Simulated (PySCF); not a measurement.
# One shape, several levels: C3H9Si+ (SMILES C[Si+](C)C)

Aim: a comparison of 4 runs (HF/def2-SVP, B3LYP/6-31G*, r2SCAN/6-31G**, B3LYP/6-311G**) of C3H9Si+. The job is set up through a Python script.

The results are computed with PySCF 2.14.0.

**1. The molecule**

C3H9Si+: 13 atoms, total charge +1, spin state singlet. SMILES: `C[Si+](C)C`. The coordinates come from a GFN2-xTB relaxation.

Bond lengths: C1–Si2 1.880 Å, Si2–C3 1.880 Å, Si2–C4 1.880 Å, C1–H5 1.090 Å, C1–H6 1.090 Å, C1–H7 1.091 Å, C3–H8 1.090 Å, C3–H9 1.091 Å, C3–H10 1.090 Å, C4–H11 1.090 Å, C4–H12 1.090 Å, C4–H13 1.090 Å. Some angles: C1–Si2–C3 119.7°, C1–Si2–C4 119.5°, C3–Si2–C4 120.8°, Si2–C1–H5 111.5°, Si2–C1–H6 111.5°, Si2–C1–H7 112.0°, Si2–C3–H8 111.4°, Si2–C3–H9 112.2°, Si2–C3–H10 111.4°, Si2–C4–H11 111.3°.

**2. Energy and gradient at HF/def2-SVP (run 1)**

The input, run.py:

```python
import pyscf.grad
from pyscf import gto

mol = gto.M(
    atom='''
C     -0.704370     1.587260    -0.690680
Si     0.004240    -0.009810     0.003750
C      1.215980     0.055810     1.439040
C     -0.509570    -1.654500    -0.747170
H      0.082240     2.245820    -1.059660
H     -1.249490     2.146280     0.070180
H     -1.391940     1.404300    -1.517250
H      2.098120     0.645490     1.188070
H      1.558610    -0.936670     1.733710
H      0.767290     0.520920     2.317090
H     -0.255810    -1.701970    -1.806350
H     -1.587250    -1.802530    -0.674740
H     -0.028050    -2.500410    -0.255980
''',
    verbose=3,
    max_memory=1860,
    charge=1,
    basis='def2-svp',
)

myscf = mol.RHF()
myscf.conv_tol = 1e-10
myscf.kernel()
if not myscf.converged:
    myscf = myscf.newton().run(myscf.mo_coeff, myscf.mo_occ)

e_tot = myscf.e_tot
print('E(%s) = %.9f' % ('HF', e_tot))
grad = myscf.Gradients().kernel()
myscf.analyze()
```

Run with:

```sh
$ OMP_NUM_THREADS=1 python run.py
```

What it wrote:

```text
converged SCF energy = -407.367099882324
[... 15 lines left out ...]
MO #6   energy= -4.50171601680863  occ= 2
[... 8 lines left out ...]
MO #15  energy= -0.762328560106641 occ= 2
[... 8 lines left out ...]
MO #24  energy= 0.0256967106682535 occ= 0
[... 8 lines left out ...]
MO #33  energy= 0.165445785137791  occ= 0
[... 8 lines left out ...]
MO #42  energy= 0.549044187520806  occ= 0
[... 8 lines left out ...]
MO #51  energy= 0.707874116597746  occ= 0
[... 8 lines left out ...]
MO #60  energy= 0.895520466611102  occ= 0
[... 8 lines left out ...]
MO #69  energy= 1.46938383248389   occ= 0
[... 8 lines left out ...]
MO #78  energy= 1.87862905532885   occ= 0
[... 8 lines left out ...]
MO #87  energy= 2.11223609556713   occ= 0
[... 8 lines left out ...]
MO #96  energy= 2.61140296507061   occ= 0
[... 8 lines left out ...]
MO #105 energy= 3.12113152641336   occ= 0
[... 15 lines left out ...]
WARN: System has nonzero charge 1; the dipole moment is origin-dependent.
Location of origin: [0. 0. 0.]

Dipole moment(X, Y, Z, Debye):  0.01358,  0.03729,  0.02014
```

It took 9.9 s on 1 thread of Intel Xeon Platinum 8375C at 2.90GHz (Ice Lake), shared host; peak memory 0.23 GiB.

**3. Energy and forces at B3LYP/6-31G(d) (Cartesian functions) (run 2)**

The input, mol.xyz:

```xyz
13
C3H9Si
C     -0.704370     1.587260    -0.690680
Si     0.004240    -0.009810     0.003750
C      1.215980     0.055810     1.439040
C     -0.509570    -1.654500    -0.747170
H      0.082240     2.245820    -1.059660
H     -1.249490     2.146280     0.070180
H     -1.391940     1.404300    -1.517250
H      2.098120     0.645490     1.188070
H      1.558610    -0.936670     1.733710
H      0.767290     0.520920     2.317090
H     -0.255810    -1.701970    -1.806350
H     -1.587250    -1.802530    -0.674740
H     -0.028050    -2.500410    -0.255980
```

The input, calc.py:

```python
import pyscf.grad
from pyscf import gto, dft

molecule = gto.Mole()
molecule.atom = 'mol.xyz'
molecule.max_memory = 1860
molecule.charge = 1
molecule.cart = True
molecule.basis = '6-31g*'
molecule.verbose = 4
molecule.build()

myscf = dft.RKS(molecule)
myscf.xc = 'b3lyp'
myscf.grids.level = 5
myscf.conv_tol = 1e-10
myscf.kernel()
if not myscf.converged:
    myscf = myscf.newton().run(myscf.mo_coeff, myscf.mo_occ)

etot = myscf.e_tot
print(f'total energy: {etot:.8f} hartree')
grad = myscf.Gradients().kernel()
myscf.analyze()
```

Run with:

```sh
$ OMP_NUM_THREADS=1 python calc.py
```

What it wrote:

```text
PySCF version 2.14.0

[... 81 lines left out ...]
total energy: -408.98077697 hartree
[... 22 lines left out ...]
MO #2   energy= -10.3732241950878  occ= 2
[... 7 lines left out ...]
MO #10  energy= -0.887896293710851 occ= 2
[... 7 lines left out ...]
MO #18  energy= -0.582135183798997 occ= 2
[... 7 lines left out ...]
MO #26  energy= -0.0428323707174298 occ= 0
[... 7 lines left out ...]
MO #34  energy= 0.0914554111845662 occ= 0
[... 7 lines left out ...]
MO #42  energy= 0.414325052898115  occ= 0
[... 7 lines left out ...]
MO #50  energy= 0.65065575152356   occ= 0
[... 7 lines left out ...]
MO #58  energy= 0.790875710204915  occ= 0
[... 7 lines left out ...]
MO #66  energy= 1.51669295654745   occ= 0
[... 7 lines left out ...]
MO #74  energy= 2.06229584918654   occ= 0
[... 7 lines left out ...]
MO #82  energy= 4.00252671188103   occ= 0
[... 63 lines left out ...]
pop of  3  C 3dyy         0.00098
pop of  3  C 3dyz         0.00110
pop of  3  C 3dzz         0.00098
pop of  4  H 1s           0.82139
pop of  4  H 2s           0.00913
pop of  5  H 1s           0.82137
pop of  5  H 2s           0.00913
pop of  6  H 1s           0.83147
pop of  6  H 2s           0.00910
pop of  7  H 1s           0.82093
pop of  7  H 2s           0.00916
pop of  8  H 1s           0.83129
pop of  8  H 2s           0.00914
pop of  9  H 1s           0.82057
pop of  9  H 2s           0.00916
pop of  10  H 1s          0.82053
pop of  10  H 2s          0.00922
pop of  11  H 1s          0.82051
pop of  11  H 2s          0.00923
pop of  12  H 1s          0.83159
pop of  12  H 2s          0.00912
 ** Mulliken atomic charges  **
charge of    0C =     -0.54824
charge of    1Si =      1.14351
charge of    2C =     -0.54703
charge of    3C =     -0.54617
charge of    4H =      0.16947
charge of    5H =      0.16950
charge of    6H =      0.15943
charge of    7H =      0.16991
charge of    8H =      0.15957
charge of    9H =      0.17027
charge of   10H =      0.17024
charge of   11H =      0.17025
charge of   12H =      0.15929

WARN: System has nonzero charge 1; the dipole moment is origin-dependent.
Location of origin: [0. 0. 0.]

Dipole moment(X, Y, Z, Debye):  0.00717,  0.06591,  0.01638
```

Wall time 27 s (1 thread of Intel Xeon Platinum 8375C at 2.90GHz (Ice Lake), shared host); peak memory 0.84 GiB.

**4. Energy and forces at r2SCAN/6-31G(d,p) (spherical functions) (run 3)**

The input, run.py:

```python
# C[Si+](C)C
import pyscf.grad
from pyscf import gto, dft

system = gto.Mole()
system.atom = '''
C     -0.704370     1.587260    -0.690680
Si     0.004240    -0.009810     0.003750
C      1.215980     0.055810     1.439040
C     -0.509570    -1.654500    -0.747170
H      0.082240     2.245820    -1.059660
H     -1.249490     2.146280     0.070180
H     -1.391940     1.404300    -1.517250
H      2.098120     0.645490     1.188070
H      1.558610    -0.936670     1.733710
H      0.767290     0.520920     2.317090
H     -0.255810    -1.701970    -1.806350
H     -1.587250    -1.802530    -0.674740
H     -0.028050    -2.500410    -0.255980
'''
system.charge = 1
system.basis = '6-31g**'
system.max_memory = 1860
system.verbose = 4
system.spin = 0
system.build()

mf = dft.RKS(system, xc='r2scan')
mf.grids.level = 5
mf.conv_tol = 1e-10
mf.kernel()
if not mf.converged:
    mf = mf.newton().run(mf.mo_coeff, mf.mo_occ)

etot = mf.e_tot
print('Final energy', etot)
grad = mf.Gradients().kernel()
mf.analyze()
```

Run with:

```sh
$ OMP_NUM_THREADS=1 python run.py
```

What it wrote:

```text
PySCF version 2.14.0

[... 99 lines left out ...]
Total Energy =                        -408.857911450350230
[... 11 lines left out ...]
MO #5   energy= -5.46551849627675  occ= 2
[... 9 lines left out ...]
MO #15  energy= -0.574931276756791 occ= 2
[... 9 lines left out ...]
MO #25  energy= -0.0589795596198788 occ= 0
[... 9 lines left out ...]
MO #35  energy= 0.112675825854443  occ= 0
[... 9 lines left out ...]
MO #45  energy= 0.505507077163473  occ= 0
[... 9 lines left out ...]
MO #55  energy= 0.733145726522579  occ= 0
[... 9 lines left out ...]
MO #65  energy= 1.25249590137834   occ= 0
[... 9 lines left out ...]
MO #75  energy= 1.9215281374733    occ= 0
[... 9 lines left out ...]
MO #85  energy= 2.17383088971489   occ= 0
[... 9 lines left out ...]
MO #95  energy= 2.69278052087123   occ= 0
[... 9 lines left out ...]
MO #105 energy= 3.34255700071476   occ= 0
[... 86 lines left out ...]
pop of  8 H 2pz           0.00012
pop of  9 H 1s            0.80764
pop of  9 H 2s            0.00862
pop of  9 H 2px           0.00010
pop of  9 H 2py           0.00015
pop of  9 H 2pz           0.00054
pop of  10 H 1s           0.80760
pop of  10 H 2s           0.00863
pop of  10 H 2px          0.00006
pop of  10 H 2py          0.00007
pop of  10 H 2pz          0.00066
pop of  11 H 1s           0.80758
pop of  11 H 2s           0.00863
pop of  11 H 2px          0.00065
pop of  11 H 2py          0.00010
pop of  11 H 2pz          0.00005
pop of  12 H 1s           0.82004
pop of  12 H 2s           0.00851
pop of  12 H 2px          0.00013
pop of  12 H 2py          0.00051
pop of  12 H 2pz          0.00013
 ** Mulliken atomic charges  **
charge of    0C =     -0.58219
charge of    1Si =      1.13512
charge of    2C =     -0.58103
charge of    3C =     -0.58022
charge of    4H =      0.18211
charge of    5H =      0.18213
charge of    6H =      0.17088
charge of    7H =      0.18255
charge of    8H =      0.17105
charge of    9H =      0.18295
charge of   10H =      0.18298
charge of   11H =      0.18300
charge of   12H =      0.17068

WARN: System has nonzero charge 1; the dipole moment is origin-dependent.
Location of origin: [0. 0. 0.]

Dipole moment(X, Y, Z, Debye):  0.00607,  0.07441,  0.01610
```

Run time: 59 s. Hardware: 1 thread of Intel Xeon Platinum 8375C at 2.90GHz (Ice Lake), shared host; peak memory 1.1 GiB.

**5. Energy and forces at B3LYP/6-311G(d,p) (run 4)**

The input, start.xyz:

```xyz
13

C     -0.704370     1.587260    -0.690680
Si     0.004240    -0.009810     0.003750
C      1.215980     0.055810     1.439040
C     -0.509570    -1.654500    -0.747170
H      0.082240     2.245820    -1.059660
H     -1.249490     2.146280     0.070180
H     -1.391940     1.404300    -1.517250
H      2.098120     0.645490     1.188070
H      1.558610    -0.936670     1.733710
H      0.767290     0.520920     2.317090
H     -0.255810    -1.701970    -1.806350
H     -1.587250    -1.802530    -0.674740
H     -0.028050    -2.500410    -0.255980
```

The input, calc.py:

```python
# C[Si+](C)C
from pyscf import gto, dft

molecule = gto.M(
    atom='start.xyz',
    max_memory=1860,
    verbose=3,
    charge=1,
    basis='6-311g**',
)

myscf = dft.RKS(molecule)
myscf.xc = 'b3lyp'
myscf.conv_tol = 1e-10
myscf.grids.level = 5
myscf.kernel()
if not myscf.converged:
    myscf = myscf.newton().run(myscf.mo_coeff, myscf.mo_occ)

etot = myscf.e_tot
print(f'total energy: {etot:.8f} hartree')
grad = myscf.nuc_grad_method().kernel()
myscf.analyze()
```

Run with:

```sh
$ OMP_NUM_THREADS=1 python calc.py
```

What it wrote:

```text
converged SCF energy = -409.041468337686
[... 11 lines left out ...]
MO #2   energy= -10.3573802398418  occ= 2
[... 11 lines left out ...]
MO #14  energy= -0.612884730121936 occ= 2
[... 11 lines left out ...]
MO #26  energy= -0.0750883667653179 occ= 0
[... 11 lines left out ...]
MO #38  energy= 0.0835402958181338 occ= 0
[... 11 lines left out ...]
MO #50  energy= 0.403450459430589  occ= 0
[... 11 lines left out ...]
MO #62  energy= 0.66536454353687   occ= 0
[... 11 lines left out ...]
MO #74  energy= 1.27546657643999   occ= 0
[... 11 lines left out ...]
MO #86  energy= 1.50615519484404   occ= 0
[... 11 lines left out ...]
MO #98  energy= 2.01125195562044   occ= 0
[... 11 lines left out ...]
MO #110 energy= 2.32335203641247   occ= 0
[... 11 lines left out ...]
MO #122 energy= 3.54335832453417   occ= 0
[... 11 lines left out ...]
MO #134 energy= 140.622422146288   occ= 0
[... 15 lines left out ...]
WARN: System has nonzero charge 1; the dipole moment is origin-dependent.
Location of origin: [0. 0. 0.]

Dipole moment(X, Y, Z, Debye):  0.00812,  0.05830,  0.01642
```

Run time: 49 s. Hardware: 1 thread of Intel Xeon Platinum 8375C at 2.90GHz (Ice Lake), shared host; peak memory 1.5 GiB.

**6. Overview of the runs**

```csv
run,level,Cartesian functions,integration grid,energy (Eh),HOMO energy (eV),LUMO energy (eV),HOMO–LUMO gap (eV),wall time
1,HF/def2-SVP,no,–,-407.367100,-17.90,-4.32,13.58,9.9 s
2,B3LYP/6-31G* (Cartesian functions),yes,5,-408.980777,-14.37,-7.89,6.48,27 s
3,r2SCAN/6-31G** (spherical functions),no,5,-408.857911,-13.60,-8.30,5.30,59 s
4,B3LYP/6-311G**,no,5,-409.041468,-14.48,-7.96,6.52,49 s
```

**7. Results**

```
                       quantity          value
            run 4: total energy  -409.04147 Eh
             run 4: HOMO energy      -14.48 eV
             run 4: LUMO energy       -7.96 eV
           run 4: HOMO–LUMO gap        6.52 eV
run 4: largest force on an atom     0.696 eV/Å
```

What this shows: The HOMO–LUMO gap runs from 5.30 eV (r2SCAN/6-31G**) to 13.58 eV (HF/def2-SVP). The two ends differ in method and basis. Totals of different functionals can't be ranked against each other. All runs together took 2.4 min, the longest 59 s.
